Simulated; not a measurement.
# A two-dimensional sheet of BAsH₂ of the chair type: a line through a two-coordinate scan, part 2 of 2

How does the energy of a two-dimensional sheet of BAsH₂ of the chair type (4 atoms in the cell) vary with thickness: height of H3 above H4, all heights scaled alike, at lattice constant a of the sheet (both vectors scaled alike) = 3.308 Å?

DFT PBE+D3(BJ), scalar-relativistic, plane waves, PAW. The steps go on from the part before.

## (6) Grid point (3.308 Å, 3.328 Å)

Contents of input.yaml:

```yaml
crystal:
  lattice:
    - [3.308, 0.0, 0.0]
    - [-1.654, 2.8648120357, 0.0]
    - [0.0, 0.0, 32.0]
  atoms:
    - { symbol: B, position: [0.3333333333, 0.6666666667, 0.5090818197] }
    - { symbol: As, position: [0.6666666667, 0.3333333333, 0.4904369449] }
    - { symbol: H, position: [0.3333333333, 0.6666666667, 0.5467719691] }
    - { symbol: H, position: [0.6666666667, 0.3333333333, 0.4427719691] }
  periodic: [true, true, false]
basis:
  ecutwfc: 420
kpoints:
  mp_grid: { grid: [9, 9, 1] }
hamiltonian:
  xc: pbe
  dispersion: d3bj
scf:
  occupations: { method: gaussian, width: 0.02 }
output:
  forces: true
  stress: true
  eigenvalues: true
```

Run with:

```
$ dft run input.yaml --threads 1 --pin off --max-ram 3072MiB --backend cpu --events-out ev --progress --plain --runs-dir out
```

What it wrote:

```text
[... 37 lines left out ...]
SCF 1 converged in 8 iterations: F = -5044.248801 eV  dr2 = 7.85e-9
SCF converged after 8 iterations
an eigenvalue changed by more than its tolerance at an iteration that met the thresholds in force, so the SCF went on 1 time: the last check found none over its tolerance
Free energy (F): -5044.248801 eV
Harris-Foulkes:  -5044.248801 eV  (|F-HF|=7.08e-9)
Internal energy: -5044.248801 eV  (E = F + TS)
E sigma→0 (E₀):  -5044.248801 eV
Fermi energy:    -3.117563 eV
--- Per-component energies (eV) ---
  E_band       = -504.828330
  E_kinetic    = 181.135819
  E_local      = -29237.300732  (includes V_loc(G=0)·N_el)
  E_nonlocal   = -654.437498
  E_hartree    = 14560.565747
  E_xc         = -129.632911
  E_vxc        = -141.005082  (∫ρ·V_xc dr)
  E_paw        = -1916.443271  (= ΣΔE_a)
  E_vpaw       = 225.648207  (= ΣTr[D̂ρ^β])
  E_aug_tail   = -0.002525  (compensation charges beyond the density's cutoff)
  E_ewald      = 12152.262149
  E_disp       = -0.395579  (pairwise vdW)
  E_smearing   = -0.000000  (= −TS)
  E_closure    = 0.000000  (closes the sum)
  Σ components = -5044.248801   (vs F -5044.248801, Δ=0.00e0)
--- Forces (eV/Å), atoms counted from 1 ---
  atom   1  B      0.00000000    -0.00000000     0.26529815
  atom   2  As    -0.00000000    -0.00000000    -0.26153498
  atom   3  H      0.00000000     0.00000000     0.00625419
  atom   4  H     -0.00000000    -0.00000000    -0.00997894
  max |Σ_I F_I| component: 3.84e-5 eV/Å
--- 2D stress c σ (N/m, compression-positive) ---
        3.474801       0.000000       0.000000
        0.000000       3.474801       0.000000
        0.000000       0.000000       0.000000
  P = ½ c Tr σ = 3.4748 N/m
--- Band table (eV; the first three rows and the last of 12) ---
  k-point 0: bands = ["-39.9966", "-39.9425", "-39.9425", "-39.8884", "-39.8884", "-18.6323", "-11.9907", "-7.5763", "-4.8238", "-4.8238", "-1.4114 (-1.4114°)", "-0.5911 (-0.5940°)", "-0.1926", "0.0273"]
  k-point 1: bands = ["-39.9956", "-39.9431", "-39.9426", "-39.8883", "-39.8866", "-18.4527", "-11.8688", "-7.5539", "-6.0383", "-5.2254", "-1.2506 (-1.2506°)", "-0.3289 (-0.3310°)", "-0.0210", "0.2483"]
  k-point 2: bands = ["-39.9931", "-39.9446", "-39.9429", "-39.8882", "-39.8820", "-17.9277", "-11.5764", "-8.2118", "-7.4176", "-5.9991", "-1.1644 (-1.1644°)", "-0.4224 (-0.4224°)", "0.5710", "0.7177"]
  k-point 11: bands = ["-39.9870", "-39.9460", "-39.9458", "-39.8813", "-39.8778", "-15.6620", "-12.4833", "-9.8881", "-8.9586", "-7.9656", "0.0010", "0.2836", "1.8726", "3.9937"]
  ° read free of the cell's end (the report's vacuum.weakly_bound_levels)
```

Run time: 12 s. Hardware: 1 thread of Arm Neoverse N1, shared host; peak memory 0.41 GiB.

Read from this run: gap on the mesh 3.41 eV; ionisation potential 5.30 eV (top face), 4.35 eV (bottom face); electron affinity 1.89 eV (top face), 0.93 eV (bottom face).

## (7) Point (3.308 Å, 3.443 Å)

Contents of input.yaml:

```yaml
crystal:
  lattice:
    - [3.308, 0.0, 0.0]
    - [-1.654, 2.8648120357, 0.0]
    - [0.0, 0.0, 32.0]
  atoms:
    - { symbol: B, position: [0.3333333333, 0.6666666667, 0.5095763007] }
    - { symbol: As, position: [0.6666666667, 0.3333333333, 0.4902871469] }
    - { symbol: H, position: [0.3333333333, 0.6666666667, 0.5485688441] }
    - { symbol: H, position: [0.6666666667, 0.3333333333, 0.4409750941] }
  periodic: [true, true, false]
basis:
  ecutwfc: 420
kpoints:
  mp_grid: { grid: [9, 9, 1] }
hamiltonian:
  xc: pbe
  dispersion: d3bj
scf:
  occupations: { method: gaussian, width: 0.02 }
output:
  forces: true
  stress: true
  eigenvalues: true
```

Run with:

```
$ dft run input.yaml --threads 1 --pin off --max-ram 3072MiB --backend cpu --events-out ev --progress --plain --runs-dir out
```

What it wrote:

```text
Warning: RAYON_NUM_THREADS=1 ignored (pool sized by the plan → 1); use --threads N
[... 10 set-up lines as earlier in the session ...]
Crystal: 4 atoms, lattice volume = 303.258 Å³
Basis set: ecut = 420 eV, 6035 PW (Γ), exchange–correlation on 48×48×432 points (8 copies of the dense FFT grid, shifted against one another)
Bands: 14, of which v1, the nominal top of the filled ones, is band 10 counted from 1 (9 counted from 0)
[... 2 set-up lines as earlier in the session ...]
k-points: 12 of 81 (time reversal used)
[... 10 set-up lines as earlier in the session ...]
SCF iter   1: F=—  HF=-5044.227540 eV  |F-HF|=—  |Δ(HF+E_count)|=         —  Δρ=1.67e-3  dr2=8.76e-2  ethr=1.77e-3  ⟨swp⟩=11.4  Hψ=1427  notcnv=0
preconditioner: auto → none  [insulator: Δε(μ)=3.471 eV  Ē_g=11.043 eV  σ=0.020 eV  W_gap=1.00  n_scr=16 (ndim 8)  ℏωp=6.7 eV  f_vac=0.809  D(μ)=0.00/eV (n_scr^D=0)  ε∞_Penn≈1.4]
SCF iter   2: F=—  HF=-5044.244463 eV  |F-HF|=—  |Δ(HF+E_count)|=   1.69e-2  Δρ=3.06e-3  dr2=1.83e-1  ethr=4.38e-4  ⟨swp⟩=4.9  Hψ=494  notcnv=0
SCF iter   3: F=—  HF=-5044.213370 eV  |F-HF|=—  |Δ(HF+E_count)|=   3.11e-2  Δρ=1.10e-3  dr2=1.18e-2  ethr=4.38e-4  ⟨swp⟩=3.6  Hψ=451  notcnv=0
SCF iter   4: F=—  HF=-5044.212131 eV  |F-HF|=—  |Δ(HF+E_count)|=   1.24e-3  Δρ=1.58e-4  dr2=7.98e-5  ethr=5.90e-5  ⟨swp⟩=4.2  Hψ=368  notcnv=0
SCF iter   5: F=—  HF=-5044.212163 eV  |F-HF|=—  |Δ(HF+E_count)|=   3.26e-5  Δρ=7.05e-5  dr2=1.39e-5  ethr=3.99e-7  ⟨swp⟩=3.5  Hψ=393  notcnv=0
SCF iter   6: F=—  HF=-5044.212175 eV  |F-HF|=—  |Δ(HF+E_count)|=   1.19e-5  Δρ=2.80e-5  dr2=4.05e-6  ethr=6.93e-8  ⟨swp⟩=2.7  Hψ=368  notcnv=0
SCF iter   7: F=—  HF=-5044.212174 eV  |F-HF|=—  |Δ(HF+E_count)|=   1.12e-6  Δρ=5.27e-6  dr2=1.51e-7  ethr=2.03e-8  ⟨swp⟩=3.2  Hψ=311  notcnv=0
SCF iter   8: F=-5044.212174 eV  HF=-5044.212174 eV  |F-HF|=3.43e-8  |Δ(HF+E_count)|=   1.43e-7  Δρ=2.63e-6  dr2=2.95e-8  ethr=5.00e-10  ⟨swp⟩=11.2  Hψ=1002  notcnv=0
SCF 1 converged in 8 iterations: F = -5044.212174 eV  dr2 = 2.95e-8
SCF converged after 8 iterations
Free energy (F): -5044.212174 eV
Harris-Foulkes:  -5044.212174 eV  (|F-HF|=3.43e-8)
Internal energy: -5044.212174 eV  (E = F + TS)
E sigma→0 (E₀):  -5044.212174 eV
Fermi energy:    -3.201094 eV
--- Per-component energies (eV) ---
  E_band       = -504.974750
  E_kinetic    = 179.379206
  E_local      = -29180.950437  (includes V_loc(G=0)·N_el)
  E_nonlocal   = -654.649208
  E_hartree    = 14532.887763
  E_xc         = -129.004435
  E_vxc        = -140.192647  (∫ρ·V_xc dr)
  E_paw        = -1916.387074  (= ΣΔE_a)
  E_vpaw       = 225.663445  (= ΣTr[D̂ρ^β])
  E_aug_tail   = -0.002426  (compensation charges beyond the density's cutoff)
  E_ewald      = 12124.908067
  E_disp       = -0.393629  (pairwise vdW)
  E_smearing   = -0.000000  (= −TS)
  E_closure    = 0.000000  (closes the sum)
  Σ components = -5044.212174   (vs F -5044.212174, Δ=0.00e0)
--- Forces (eV/Å), atoms counted from 1 ---
  atom   1  B      0.00000000    -0.00000000     0.74439378
  atom   2  As    -0.00000000    -0.00000000    -0.70635983
  atom   3  H     -0.00000000     0.00000000    -0.81711823
  atom   4  H      0.00000000    -0.00000000     0.77919414
  max |Σ_I F_I| component: 1.10e-4 eV/Å
--- 2D stress c σ (N/m, compression-positive) ---
        3.257282       0.000000       0.000000
        0.000000       3.257282       0.000000
        0.000000       0.000000       0.000000
  P = ½ c Tr σ = 3.2573 N/m
--- Band table (eV; the first three rows and the last of 12) ---
  k-point 0: bands = ["-40.0540", "-40.0062", "-40.0062", "-39.9474", "-39.9474", "-18.5890", "-11.8584", "-7.6431", "-4.8115", "-4.8115", "-1.5907 (-1.5907°)", "-0.5885 (-0.5926°)", "-0.1757", "0.0344"]
  k-point 1: bands = ["-40.0530", "-40.0068", "-40.0063", "-39.9474", "-39.9456", "-18.4083", "-11.7332", "-7.6084", "-6.0297", "-5.2134", "-1.4224 (-1.4224°)", "-0.3600 (-0.3621°)", "-0.0282", "0.2523"]
  k-point 2: bands = ["-40.0506", "-40.0083", "-40.0066", "-39.9473", "-39.9411", "-17.8800", "-11.4307", "-8.2070", "-7.4471", "-5.9869", "-1.2704 (-1.2704°)", "-0.5306 (-0.5306°)", "0.5180", "0.7178"]
  k-point 11: bands = ["-40.0445", "-40.0098", "-40.0096", "-39.9404", "-39.9369", "-15.5823", "-12.4227", "-9.8828", "-8.8718", "-7.9150", "-0.0939", "-0.0830", "1.6822", "3.9069"]
  ° read free of the cell's end (the report's vacuum.weakly_bound_levels)
```

Run time: 10 s. Hardware: 1 thread of Arm Neoverse N1, shared host; peak memory 0.4 GiB.

From the log: gap on the mesh 3.22 eV; ionisation potential 5.28 eV (top face), 4.34 eV (bottom face); electron affinity 2.06 eV (top face), 1.12 eV (bottom face).

## (8) Grid point (3.308 Å, 3.559 Å)

Contents of input.yaml:

```yaml
crystal:
  lattice:
    - [3.308, 0.0, 0.0]
    - [-1.654, 2.8648120357, 0.0]
    - [0.0, 0.0, 32.0]
  atoms:
    - { symbol: B, position: [0.3333333333, 0.6666666667, 0.5100750816] }
    - { symbol: As, position: [0.6666666667, 0.3333333333, 0.4901360463] }
    - { symbol: H, position: [0.3333333333, 0.6666666667, 0.5503813441] }
    - { symbol: H, position: [0.6666666667, 0.3333333333, 0.4391625941] }
  periodic: [true, true, false]
basis:
  ecutwfc: 420
kpoints:
  mp_grid: { grid: [9, 9, 1] }
hamiltonian:
  xc: pbe
  dispersion: d3bj
scf:
  occupations: { method: gaussian, width: 0.02 }
output:
  forces: true
  stress: true
  eigenvalues: true
  write_density: true
  write_potential: true
  elf: true
  volumetric_format: npy
```

Run with:

```
$ dft run input.yaml --threads 1 --pin off --max-ram 3072MiB --backend cpu --events-out ev --progress --plain --runs-dir out
```

What it wrote:

```text
[... 35 lines left out ...]
SCF 1 converged in 7 iterations: F = -5044.099850 eV  dr2 = 5.72e-8
  Residual-converged pass: ⟨swp⟩=1.1  Hψ=217  notcnv=0  max |occ|·‖R‖ = 7.0e-9 eV (tolerance 1.0e-8 eV)  dr2=5.72e-8  dr2_onsite=2.27e-8  max |Δocc| = 0.0e0
WARN: The output density's exchange-correlation potential varies sharply where the density is thin. Do not read a vacuum level from v_tot or v_xc, or from such a field of the output density. On a cell that repeats whose density bears no net charge and no dipole along the vacuum's axis use v_es (v_loc + v_h of the components); under efield.dipole_correction with no amplitude use v_es + v_field, which holds any external_charges[].barrier, or the levels of the report's work_function block, which leave it out; under a non-zero efield.amplitude the vacuum is tilted and has no level; on a cell that repeats and bears such a dipole with no correction it is tilted too, and efield.dipole_correction with no amplitude gives each side of its ramp a level where efield: is served; in a cell that repeats whose density bears a net charge (total_charge, or a fill off its count) it is curved and has none; of a slab under crystal.periodic whose density bears no net charge use v_es, which has a level on each side, short of where the two are joined; of another it falls or rises all the way out and has none; of a slab beside external_charges read slab_vacuum_level instead, which it has where they leave it neutral. The grid or the basis barely resolves most such structure, and the values can differ between equally converged runs; as a rule a tighter scf.convergence.dr2_threshold does not remove it. Where the density itself ripples (under the LDA too) a higher basis.ecutwfc lessens it. The files hold the spikes' plane waves up to the density's cutoff. Files: v_tot_of_output_density and the like, and their columns of v_z.tsv (output.write_potential); v_xc_of_output_density and the like, and their columns of v_comp_z.tsv (output.write_potential_components). Measured: with its Gaussian average of σ = 0.25 Å subtracted twice, the exchange-correlation potential is over 0.1 eV at 2 of the grid points where the equally averaged density (valence and model cores) is under 1e-3 e/Å³, and 0.115 eV at the most among them, at an averaged density of 9.1e-4 e/Å³. The input density's (outcome.potential() and, of a run that writes arrays, v_tot and v_xc) is over 0.1 eV, so measured, at 10 points of its own thin density, 0.169 eV at the most. See output.write_potential in the manual, Limitations
SCF converged after 7 iterations
Free energy (F): -5044.099850 eV
Harris-Foulkes:  -5044.099850 eV  (|F-HF|=1.60e-7)
Internal energy: -5044.099850 eV  (E = F + TS)
E sigma→0 (E₀):  -5044.099850 eV
Fermi energy:    -3.301250 eV
--- Per-component energies (eV) ---
  E_band       = -505.087012
  E_kinetic    = 177.737560
  E_local      = -29124.271367  (includes V_loc(G=0)·N_el)
  E_nonlocal   = -654.833059
  E_hartree    = 14504.999777
  E_xc         = -128.398820
  E_vxc        = -139.407656  (∫ρ·V_xc dr)
  E_paw        = -1916.330372  (= ΣΔE_a)
  E_vpaw       = 225.700841  (= ΣTr[D̂ρ^β])
  E_aug_tail   = -0.002315  (compensation charges beyond the density's cutoff)
  E_ewald      = 12097.391116
  E_disp       = -0.392371  (pairwise vdW)
  E_smearing   = -0.000000  (= −TS)
  E_closure    = 0.000000  (closes the sum)
  Σ components = -5044.099850   (vs F -5044.099850, Δ=0.00e0)
--- Forces (eV/Å), atoms counted from 1 ---
  atom   1  B      0.00000000    -0.00000000     1.06349002
  atom   2  As    -0.00000000    -0.00000000    -0.98614695
  atom   3  H     -0.00000000     0.00000000    -1.47360311
  atom   4  H      0.00000000    -0.00000000     1.39609441
  max |Σ_I F_I| component: 1.66e-4 eV/Å
--- 2D stress c σ (N/m, compression-positive) ---
        3.061386      -0.000000       0.000000
        0.000000       3.061386       0.000000
        0.000000       0.000000       0.000000
  P = ½ c Tr σ = 3.0614 N/m
--- Band table (eV; the first three rows and the last of 12) ---
  k-point 0: bands = ["-40.1102", "-40.0669", "-40.0669", "-40.0031", "-40.0031", "-18.5502", "-11.7288", "-7.7006", "-4.7967", "-4.7967", "-1.8058 (-1.8058°)", "-0.5882 (-0.5929°)", "-0.1576", "0.0355"]
  k-point 1: bands = ["-40.1092", "-40.0675", "-40.0670", "-40.0031", "-40.0013", "-18.3686", "-11.6005", "-7.6548", "-6.0185", "-5.1988", "-1.6364 (-1.6364°)", "-0.3863 (-0.3884°)", "-0.0360", "0.2493"]
  k-point 2: bands = ["-40.1068", "-40.0690", "-40.0674", "-40.0030", "-39.9968", "-17.8373", "-11.2883", "-8.1990", "-7.4702", "-5.9720", "-1.4229 (-1.4229°)", "-0.6357 (-0.6357°)", "0.4639", "0.7142"]
  k-point 11: bands = ["-40.1007", "-40.0706", "-40.0704", "-39.9962", "-39.9927", "-15.5117", "-12.3667", "-9.8748", "-8.7772", "-7.8582", "-0.4675", "-0.1637", "1.4884", "3.8203"]
  ° read free of the cell's end (the report's vacuum.weakly_bound_levels)
```

Wall time 14 s (1 thread of Arm Neoverse N1, shared host); peak memory 0.43 GiB.

Read from this run: gap on the mesh 2.99 eV; ionisation potential 5.26 eV (top face), 4.34 eV (bottom face); electron affinity 2.27 eV (top face), 1.34 eV (bottom face).

Density in a lattice plane of the grid's cell (edges 3.31 and 32.00 Å, at 0.333 of the third edge), which holds As and H.

Values in e/Å³, 12 rows by 6 columns:
```
 0.00  0.00  0.00  0.00  0.00  0.00
 0.00  0.00  0.00  0.00  0.00  0.00
 0.00  0.00  0.00  0.00  0.00  0.00
 0.00  0.00  0.00  0.00  0.00  0.00
 0.01  0.01  0.01  0.00  0.00  0.00
 0.50  0.32  0.51  2.90 14.87  2.72
 0.02  0.01  0.02  0.06  0.12  0.06
 0.00  0.00  0.00  0.00  0.00  0.00
 0.00  0.00  0.00  0.00  0.00  0.00
 0.00  0.00  0.00  0.00  0.00  0.00
 0.00  0.00  0.00  0.00  0.00  0.00
 0.00  0.00  0.00  0.00  0.00  0.00
```
Columns run along the first of these edges and rows up along the second, over one cell in 6 and 12 even steps from the bottom left corner. Atoms in the plane (fractional): As at (0.67, 0.49), H at (0.67, 0.44).

ELF in the same plane.

Values, 12 rows by 6 columns:
```
0.00 0.00 0.00 0.00 0.00 0.00
0.00 0.00 0.00 0.00 0.00 0.00
0.00 0.00 0.00 0.00 0.00 0.00
0.00 0.00 0.00 0.00 0.00 0.00
0.16 0.48 0.20 0.01 0.00 0.01
0.76 0.52 0.75 0.55 0.18 0.54
0.36 0.00 0.39 0.99 1.00 0.98
0.00 0.00 0.00 0.00 0.00 0.00
0.00 0.00 0.00 0.00 0.00 0.00
0.00 0.00 0.00 0.00 0.00 0.00
0.00 0.00 0.00 0.00 0.00 0.00
0.00 0.00 0.00 0.00 0.00 0.00
```
Columns run along the first of these edges and rows up along the second, over one cell in 6 and 12 even steps from the bottom left corner. Atoms in the plane (fractional): As at (0.67, 0.49), H at (0.67, 0.44).

Both are smooth fields of the valence electrons: close to the nuclei they are not physical.

The highest ELF values outside the cores: 1.00 at H; 0.91 on the B–As line, 0.8 Å from B.

## (9) The run at (3.308 Å, 3.674 Å)

Contents of input.yaml:

```yaml
crystal:
  lattice:
    - [3.308, 0.0, 0.0]
    - [-1.654, 2.8648120357, 0.0]
    - [0.0, 0.0, 32.0]
  atoms:
    - { symbol: B, position: [0.3333333333, 0.6666666667, 0.5105695626] }
    - { symbol: As, position: [0.6666666667, 0.3333333333, 0.4899862482] }
    - { symbol: H, position: [0.3333333333, 0.6666666667, 0.5521782191] }
    - { symbol: H, position: [0.6666666667, 0.3333333333, 0.4373657191] }
  periodic: [true, true, false]
basis:
  ecutwfc: 420
kpoints:
  mp_grid: { grid: [9, 9, 1] }
hamiltonian:
  xc: pbe
  dispersion: d3bj
scf:
  occupations: { method: gaussian, width: 0.02 }
output:
  forces: true
  stress: true
  eigenvalues: true
```

Run with:

```
$ dft run input.yaml --threads 1 --pin off --max-ram 3072MiB --backend cpu --events-out ev --progress --plain --runs-dir out
```

What it wrote:

```text
[... 35 lines left out ...]
SCF 1 converged in 7 iterations: F = -5043.929482 eV  dr2 = 7.55e-8
SCF converged after 7 iterations
Free energy (F): -5043.929482 eV
Harris-Foulkes:  -5043.929482 eV  (|F-HF|=1.85e-7)
Internal energy: -5043.929482 eV  (E = F + TS)
E sigma→0 (E₀):  -5043.929482 eV
Fermi energy:    -3.412472 eV
--- Per-component energies (eV) ---
  E_band       = -505.151961
  E_kinetic    = 176.229271
  E_local      = -29068.229477  (includes V_loc(G=0)·N_el)
  E_nonlocal   = -655.003048
  E_hartree    = 14477.392203
  E_xc         = -127.825756
  E_vxc        = -138.662923  (∫ρ·V_xc dr)
  E_paw        = -1916.260905  (= ΣΔE_a)
  E_vpaw       = 225.752705  (= ΣTr[D̂ρ^β])
  E_aug_tail   = -0.002248  (compensation charges beyond the density's cutoff)
  E_ewald      = 12070.163383
  E_disp       = -0.392905  (pairwise vdW)
  E_smearing   = -0.000000  (= −TS)
  E_closure    = 0.000000  (closes the sum)
  Σ components = -5043.929482   (vs F -5043.929482, Δ=0.00e0)
--- Forces (eV/Å), atoms counted from 1 ---
  atom   1  B      0.00000000    -0.00000000     1.22759474
  atom   2  As    -0.00000000    -0.00000000    -1.13124111
  atom   3  H     -0.00000000     0.00000000    -1.96021587
  atom   4  H      0.00000000    -0.00000000     1.86380020
  max |Σ_I F_I| component: 6.20e-5 eV/Å
--- 2D stress c σ (N/m, compression-positive) ---
        2.890677      -0.000000       0.000000
        0.000000       2.890677       0.000000
        0.000000       0.000000       0.000000
  P = ½ c Tr σ = 2.8907 N/m
--- Band table (eV; the first three rows and the last of 12) ---
  k-point 0: bands = ["-40.1639", "-40.1236", "-40.1236", "-40.0548", "-40.0548", "-18.5145", "-11.6035", "-7.7476", "-4.7782", "-4.7782", "-2.0469 (-2.0469°)", "-0.5870 (-0.5919°)", "-0.1370", "0.0422"]
  k-point 1: bands = ["-40.1629", "-40.1242", "-40.1238", "-40.0548", "-40.0530", "-18.3321", "-11.4722", "-7.6917", "-6.0035", "-5.1804", "-1.8814 (-1.8814°)", "-0.4050 (-0.4069°)", "-0.0415", "0.2491"]
  k-point 2: bands = ["-40.1605", "-40.1258", "-40.1241", "-40.0547", "-40.0485", "-17.7983", "-11.1510", "-8.1867", "-7.4860", "-5.9533", "-1.6236", "-0.7223 (-0.7223°)", "0.4179", "0.7116"]
  k-point 11: bands = ["-40.1544", "-40.1273", "-40.1272", "-40.0479", "-40.0445", "-15.4489", "-12.3143", "-9.8629", "-8.6766", "-7.7962", "-0.8264", "-0.2386", "1.2949", "3.7373"]
  ° read free of the cell's end (the report's vacuum.weakly_bound_levels)
```

It took 9.4 s on 1 thread of Arm Neoverse N1, shared host; peak memory 0.4 GiB.

Read from this run: gap on the mesh 2.73 eV; ionisation potential 5.23 eV (top face), 4.33 eV (bottom face); electron affinity 2.50 eV (top face), 1.60 eV (bottom face).

## (10) Results

The summary covers parts 1 to 2.

```
thickness: height of H3 above H4, all heights scaled alike (Å)  step  energy (meV/atom)  slope (meV/atom per Å)  band gap on the k-mesh (eV)
                                                         2.982     3                135                    −857                         3.64
                                                         3.097     4                 57                    −516                         3.59
                                                         3.213     5                 14                    −237                         3.52
                                                         3.328     6                  0                     −14                         3.41
                                                         3.443     7                  9                     167                         3.22
                                                         3.559     8                 37                     312                         2.99
                                                         3.674     9                 80                     424                         2.73
```

Energies count from the lowest point of the line. Slopes come from the forces (and the stress, where the cell changes), not from differences of energies.

Along the line the energy is lowest at 3.328 Å. A fit to energies and slopes at the lowest point and its two neighbours puts the minimum at 3.3361 Å, with a curvature of about 1700 meV/atom per Å². The well is lopsided: two grid steps out, the energy rises by 57 meV/atom towards smaller values and 37 meV/atom towards larger ones. The highest point computed, at 2.982 Å, lies 135 meV/atom above the lowest. This is one cut through a surface in two coordinates; the map's lowest point lies off it.

These are semilocal Kohn-Sham gaps, which aren't the measured quantity. Such gaps usually fall short of the measured ones.
